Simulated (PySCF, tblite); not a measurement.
**C₇H₁₀GeO₂: geometry, infrared bands and NMR shifts**

What infrared bands and NMR shifts should C₇H₁₀GeO₂ (`COc1ccc([O][GeH3])cc1`) show?

The runs use tblite 0.8.0 and PySCF 2.14.0, with density-fitted response routines of our own; the level of theory stands in each step. All values are computed, except where a source is named. Atoms count from 0, in the outputs and in this text.

## (1) The starting structure

20 atoms, charge 0, multiplicity 1; geometry from: force field or distance geometry start.

Bonds of the start (Å): C0–O1 1.43, O1–C2 1.39, C2–C3 1.40, C3–C4 1.40, C4–C5 1.40, C5–O6 1.40, O6–Ge7 1.82, C5–C8 1.41, C8–C9 1.39, C9–C2 1.42, C0–H10 1.11, C0–H11 1.10, C0–H12 1.11, C3–H13 1.09, C4–H14 1.08, Ge7–H15 1.56, Ge7–H16 1.56, Ge7–H17 1.54, C8–H18 1.09, C9–H19 1.09.

## (2) Relaxing the molecule with GFN2-xTB

What the job is given:

```
{"job": {"kind": "relax", "xc": "GFN2-xTB", "basis": "xTB"}, "charge": 0, "multiplicity": 1}
C      3.700900     0.658600     0.438300
O      2.899600    -0.475300     0.106500
C      1.511000    -0.503700     0.122100
C      0.852300    -1.684900    -0.228200
C     -0.543800    -1.764400    -0.224100
C     -1.320400    -0.643000     0.092000
O     -2.710500    -0.768100     0.062100
Ge    -3.883300     0.565000     0.459200
C     -0.661500     0.556700     0.437000
C      0.726100     0.629000     0.452100
H      3.482300     0.984200     1.479200
H      4.762300     0.392800     0.358300
H      3.469800     1.489800    -0.259400
H      1.438300    -2.570400    -0.477500
H     -1.030600    -2.685300    -0.493900
H     -3.662900     1.044600     1.922100
H     -5.336100     0.029100     0.313400
H     -3.675900     1.736700    -0.524600
H     -1.227500     1.450300     0.699700
H      1.204700     1.569100     0.720100
```

Started as:

```bash
OMP_NUM_THREADS=1 python probes_run.py task.json out
```

One launch serves the whole session: the jobs run in the order shown.

Standard output:

```text
step      E/eV     max force
  0    -820.23432    1.307
  1    -820.31845    0.748
  2    -820.38849    0.645
  3    -820.43630    0.628
  4    -820.45844    0.372
  5    -820.47323    0.353
  6    -820.49213    0.440
  7    -820.51203    0.493
  8    -820.53009    0.321
  9    -820.54306    0.268
 10    -820.55112    0.236
 11    -820.55526    0.171
 12    -820.55763    0.134
 13    -820.55960    0.123
 14    -820.56152    0.151
 15    -820.56299    0.083
 16    -820.56377    0.059
 17    -820.56420    0.064
 18    -820.56457    0.061
 19    -820.56500    0.051
 20    -820.56542    0.051
 21    -820.56582    0.041
 22    -820.56621    0.054
 23    -820.56659    0.051
 24    -820.56692    0.038
 25    -820.56717    0.034
 26    -820.56740    0.033
 27    -820.56764    0.038
 28    -820.56784    0.035
 29    -820.56799    0.026
 30    -820.56809    0.029
 31    -820.56818    0.024
 32    -820.56827    0.022
 33    -820.56834    0.022
 34    -820.56840    0.022
 35    -820.56846    0.020
 36    -820.56852    0.017
 37    -820.56857    0.018
 38    -820.56862    0.019
 39    -820.56867    0.021
 40    -820.56873    0.022
 41    -820.56878    0.020
 42    -820.56884    0.023
 43    -820.56889    0.019
 44    -820.56897    0.025
 45    -820.56906    0.028
 46    -820.56914    0.019
 47    -820.56919    0.021
 48    -820.56922    0.016
 49    -820.56925    0.019
 50    -820.56929    0.017
 51    -820.56931    0.007
```

The steps of the relaxation: (not every step is listed)

```csv
step,energy from step 0 (eV),largest force (eV/Å)
0,0.0000,1.3072
1,-0.0841,0.7480
2,-0.1542,0.6448
3,-0.2020,0.6276
4,-0.2241,0.3724
5,-0.2389,0.3531
6,-0.2578,0.4401
7,-0.2777,0.4926
8,-0.2958,0.3212
11,-0.3209,0.1711
14,-0.3272,0.1513
17,-0.3299,0.0637
20,-0.3311,0.0512
23,-0.3323,0.0512
26,-0.3331,0.0332
29,-0.3337,0.0263
32,-0.3339,0.0221
35,-0.3341,0.0196
38,-0.3343,0.0192
41,-0.3345,0.0204
44,-0.3347,0.0253
46,-0.3348,0.0193
47,-0.3349,0.0210
48,-0.3349,0.0162
49,-0.3349,0.0187
50,-0.3350,0.0172
51,-0.3350,0.0073
```

Close pairs (by a distance rule), those that changed most:

```csv
bond,before (Å),after (Å),change (Å)
Ge7–H16,1.555,1.487,-0.068
O6–Ge7,1.819,1.752,-0.067
Ge7–H15,1.555,1.503,-0.052
Ge7–H17,1.544,1.503,-0.041
C5–O6,1.396,1.360,-0.036
C2–C9,1.417,1.388,-0.029
C5–C8,1.412,1.385,-0.027
O1–C2,1.389,1.366,-0.023
```

The final coordinates are the input of the step that follows.

## (3) Harmonic vibrations with GFN2-xTB

What the job is given:

```
{"job": {"kind": "ir", "xc": "GFN2-xTB", "basis": "xTB"}, "charge": 0, "multiplicity": 1}
C      3.603173     0.609219     0.425981
O      2.869566    -0.544156     0.096881
C      1.505814    -0.476422     0.125420
C      0.828498    -1.650368    -0.209462
C     -0.547444    -1.693636    -0.213107
C     -1.287652    -0.560146     0.119613
O     -2.644337    -0.656633     0.100552
Ge    -3.848238     0.564834     0.459204
C     -0.614931     0.603603     0.451419
C      0.769606     0.653118     0.456500
H      3.402959     0.936248     1.451975
H      4.651331     0.327002     0.337525
H      3.392298     1.432873    -0.264516
H      1.410108    -2.521561    -0.465363
H     -1.070355    -2.601315    -0.471692
H     -3.698579     1.040285     1.877604
H     -5.079066    -0.239283     0.235720
H     -3.712971     1.721659    -0.490953
H     -1.189601     1.485991     0.710017
H      1.254673     1.579368     0.721224
```

Standard output:

```text
mode    cm-1     km/mol
  1      46.6      0.51
  2      81.4      0.66
  3      88.9      0.57
  4     138.1      4.81
  5     173.8      4.53
  6     220.4      8.47
  7     240.4      0.79
  8     270.8      4.61
  9     366.4      0.49
 10     387.1      0.15
 11     424.9      0.03
 12     466.7     36.30
 13     497.9      0.21
 14     546.8     32.72
 15     568.1    101.72
 16     602.3     42.81
 17     645.1     67.49
 18     664.9      0.19
 19     739.1    520.62
 20     769.8     11.08
 21     790.8      4.05
 22     804.5    208.91
 23     826.6    144.57
 24     855.8      1.52
 25     876.6      0.87
 26     877.9     19.26
 27     912.5      0.01
 28    1004.7     23.24
 29    1065.1     43.70
 30    1119.5      0.90
 31    1122.9      2.22
 32    1155.7      5.93
 33    1184.1      9.88
 34    1201.8    508.57
 35    1261.0     28.83
 36    1279.1     12.33
 37    1336.7     12.12
 38    1402.2      1.48
 39    1418.3     11.08
 40    1472.9      5.65
 41    1474.5    379.84
 42    1487.5      4.93
 43    1574.7     40.50
 44    1615.2      1.12
 45    1932.0    104.88
 46    1988.7    534.57
 47    2105.3    353.52
 48    2924.1     44.61
 49    2939.3     34.40
 50    3021.6     64.58
 51    3024.7     17.04
 52    3098.4     11.79
 53    3102.6     31.80
 54    3111.5     17.88
```

The strongest bands and the atoms that carry them (share of the mass-weighted mode):

```csv
cm⁻¹,km/mol,atoms
739,520.6,"H17 20 %, H15 20 %, H16 18 %, O6 10 %"
804,208.9,"H16 34 %, H17 13 %, H15 13 %, H19 11 %"
827,144.6,"H15 48 %, H17 47 %"
1202,508.6,"C5 19 %, H14 17 %, C2 15 %, H13 12 %"
1474,379.8,"C2 16 %, C5 15 %, C3 13 %, C4 12 %"
1932,104.9,"H15 49 %, H17 45 %"
1989,534.6,"H17 51 %, H15 47 %"
2105,353.5,H16 93 %
```

## (4) NMR shieldings: PBE0/pcSseg-1

Settings changed since step 3:

```diff
@@ -1,2 +1,2 @@
-{"job": {"kind": "ir", "xc": "GFN2-xTB", "basis": "xTB"}, "charge": 0, "multiplicity": 1}
+{"job": {"kind": "nmr", "xc": "PBE0", "basis": "pcSseg-1"}, "charge": 0, "multiplicity": 1}
 C      3.603173     0.609219     0.425981
```

Method: GIAO PBE0/pcSseg-1 NMR shielding, non-relativistic, gas phase.

Standard output:

```text
coarse grid: 78760 points
cycle   1  E = -2499.0291522676  dE =  1.130e+00  |g| = 1.156e+00  |ddm| = 4.476e+00
cycle   2  E = -2498.8378631525  dE =  1.913e-01  |g| = 1.523e+00  |ddm| = 1.991e+00
cycle   3  E = -2499.1687096521  dE = -3.308e-01  |g| = 2.959e-01  |ddm| = 1.446e+00
cycle   4  E = -2499.1842422787  dE = -1.553e-02  |g| = 8.421e-02  |ddm| = 2.966e-01
cycle   5  E = -2499.1854161814  dE = -1.174e-03  |g| = 2.627e-02  |ddm| = 9.515e-02
cycle   6  E = -2499.1855777322  dE = -1.616e-04  |g| = 8.229e-03  |ddm| = 3.204e-02
cycle   7  E = -2499.1855927880  dE = -1.506e-05  |g| = 1.553e-03  |ddm| = 9.024e-03
cycle   8  E = -2499.1855933153  dE = -5.273e-07  |g| = 6.406e-04  |ddm| = 2.185e-03
final grid: 167632 points
cycle   9  E = -2499.1855817048  dE =  1.760e-07  |g| = 1.113e-03  |ddm| = 3.013e-03
cycle  10  E = -2499.1855809225  dE =  7.823e-07  |g| = 2.009e-03  |ddm| = 3.171e-03
cycle  11  E = -2499.1855820436  dE = -1.121e-06  |g| = 1.335e-04  |ddm| = 2.075e-03
cycle  12  E = -2499.1855820473  dE = -3.663e-09  |g| = 1.600e-05  |ddm| = 1.184e-04
cycle  13  E = -2499.1855820473  dE = -4.366e-11  |g| = 7.344e-06  |ddm| = 2.230e-05
converged SCF energy = -2499.1855820473

GIAO shielding tensors (ppm)
atom      isotropic    diamagn.    paramagn.     s11        s22        s33       span
  0 C      131.089     244.432    -113.343    103.176    111.601    178.490     75.314
  1 O      240.126     394.668    -154.543    141.971    287.759    290.647    148.675
  2 C       26.653     259.070    -232.417    -51.634     16.518    115.075    166.709
  3 C       61.796     254.124    -192.329    -26.496     49.247    162.636    189.132
  4 C       60.796     253.733    -192.936    -27.873     48.799    161.463    189.335
  5 C       27.608     257.458    -229.849    -56.765     24.344    115.247    172.012
  6 O      253.673     406.590    -152.917    167.812    287.155    306.051    138.239
  7 Ge    1428.447    2755.397   -1326.949   1320.348   1330.987   1634.007    313.659
  8 C       69.758     259.871    -190.113    -16.898     61.766    164.406    181.304
  9 C       75.562     259.207    -183.645    -10.831     57.140    180.377    191.208
 10 H       28.056      28.801      -0.744     24.630     25.766     33.774      9.144
 11 H       27.482      26.533       0.949     22.933     26.008     33.505     10.572
 12 H       28.056      29.461      -1.404     24.629     25.767     33.773      9.144
 13 H       24.506      31.766      -7.260     20.417     24.960     28.142      7.725
 14 H       24.450      31.796      -7.347     20.340     24.604     28.405      8.065
 15 H       26.583      28.229      -1.646     20.207     22.414     37.127     16.920
 16 H       26.864      27.901      -1.037     19.381     22.738     38.474     19.093
 17 H       26.588      28.605      -2.017     20.212     22.416     37.136     16.924
 18 H       25.145      35.022      -9.877     20.214     24.294     30.927     10.713
 19 H       25.111      34.547      -9.436     20.520     24.889     29.924      9.404
```

It took 46 s on 1 thread of Arm Neoverse V2, shared host; peak memory 1.1 GiB.

The references, computed at this level on geometries of the same kind, shield at (ppm): ¹H TMS 31.72, ¹³C TMS 186.9, ¹⁷O H2O 336.1, ⁷³Ge GeMe4 1331. Their shielding less the atom's gives the shift. The references are single molecules in the gas phase, so shifts against H2O, NH3, PH3, H3PO4 or CFCl3 are not on the usual liquid scales and can be off by tens of ppm. Atoms listed in one row are averaged.

```csv
atoms,environment,σ (ppm),δ (ppm)
C2,aromatic carbon bearing oxygen,26.7,160.3
C5,aromatic carbon bearing oxygen,27.6,159.3
"C4, C8",aromatic CH,65.3,121.6
"C3, C9",aromatic CH,68.7,118.2
C0,methyl carbon bonded to O,131.1,55.8
"H14, H18",hydrogen on an aromatic CH,24.80,6.92
"H13, H19",hydrogen on an aromatic CH,24.81,6.91
"H15, H16, H17",hydrogen on a germanium bonded to O,26.68,5.04
"H10, H11, H12",hydrogen on a methyl carbon bonded to O,27.86,3.85
O1,ether oxygen,240.1,96.0
O6,"oxygen bonded to C, Ge",253.7,82.4
Ge7,"germanium bonded to O, 3 H",1428,-97
```

The run also stored atomic charges by several schemes (e):

```csv
atoms,Mulliken,IAO,Hirshfeld,ESP fit
C0,-0.04,-0.21,-0.03,-0.07
O1,-0.50,-0.33,-0.11,-0.35
C2,0.22,0.18,0.06,0.41
"C3, C9",-0.10,-0.19,-0.07,-0.33
"C4, C8",-0.13,-0.19,-0.07,-0.25
C5,0.30,0.19,0.06,0.35
O6,-0.72,-0.57,-0.22,-0.43
Ge7,0.51,0.74,0.40,0.47
```

Mayer bond orders: C0–O1 0.92, O1–C2 0.99, C2–C3 1.37, C3–C4 1.49, C4–C5 1.39, C5–O6 0.90, O6–Ge7 0.78, C5–C8 1.40, C8–C9 1.42, C9–C2 1.38.

Ring of atoms C2, C3, C4, C5, C8, C9: NICS(0) -10.3, NICS(1) -11.0, NICS(1)zz -25.7 ppm (means of both faces).

## (5) Results

| quantity | value |
| --- | --- |
| strongest single infrared mode (GFN2-xTB) | 1989 cm⁻¹, 535 km/mol |
| zero-point energy (GFN2-xTB) | 90.5 kcal/mol |
| ¹³C shifts against TMS (PBE0/pcSseg-1, means over atoms taken as alike) | 160.3, 159.3, 121.6, 118.2, 55.8 ppm |
| ¹H shifts against TMS (PBE0/pcSseg-1, means over atoms taken as alike) | 6.92, 6.91, 5.04, 3.85 ppm |
| ¹⁷O shifts against H2O (PBE0/pcSseg-1) | 96.0, 82.4 ppm |
| ⁷³Ge shifts against GeMe4 (PBE0/pcSseg-1) | -97 ppm |

**Reading.** Relaxing lowered the energy by 0.335 eV in 51 steps; the close pair that moved most is Ge7–H16, from 1.555 to 1.487 Å. All 54 modes are real, so the xTB geometry is a minimum. The strongest single mode, at 1989 cm⁻¹, moves mainly H17 and H15. GFN2-xTB is a fitted tight-binding method: band positions and strengths are rough. Its intensities can rank the bands wrongly. At PBE0/pcSseg-1: The largest span, 314 ppm, is at Ge7, where the paramagnetic term is -1327 ppm. NICS(1)zz of -26 ppm above the planar ring from C2 marks a diatropic (aromatic) ring current. Spin-orbit coupling is left out, which matters for shieldings and couplings at and beside the heavy atoms.
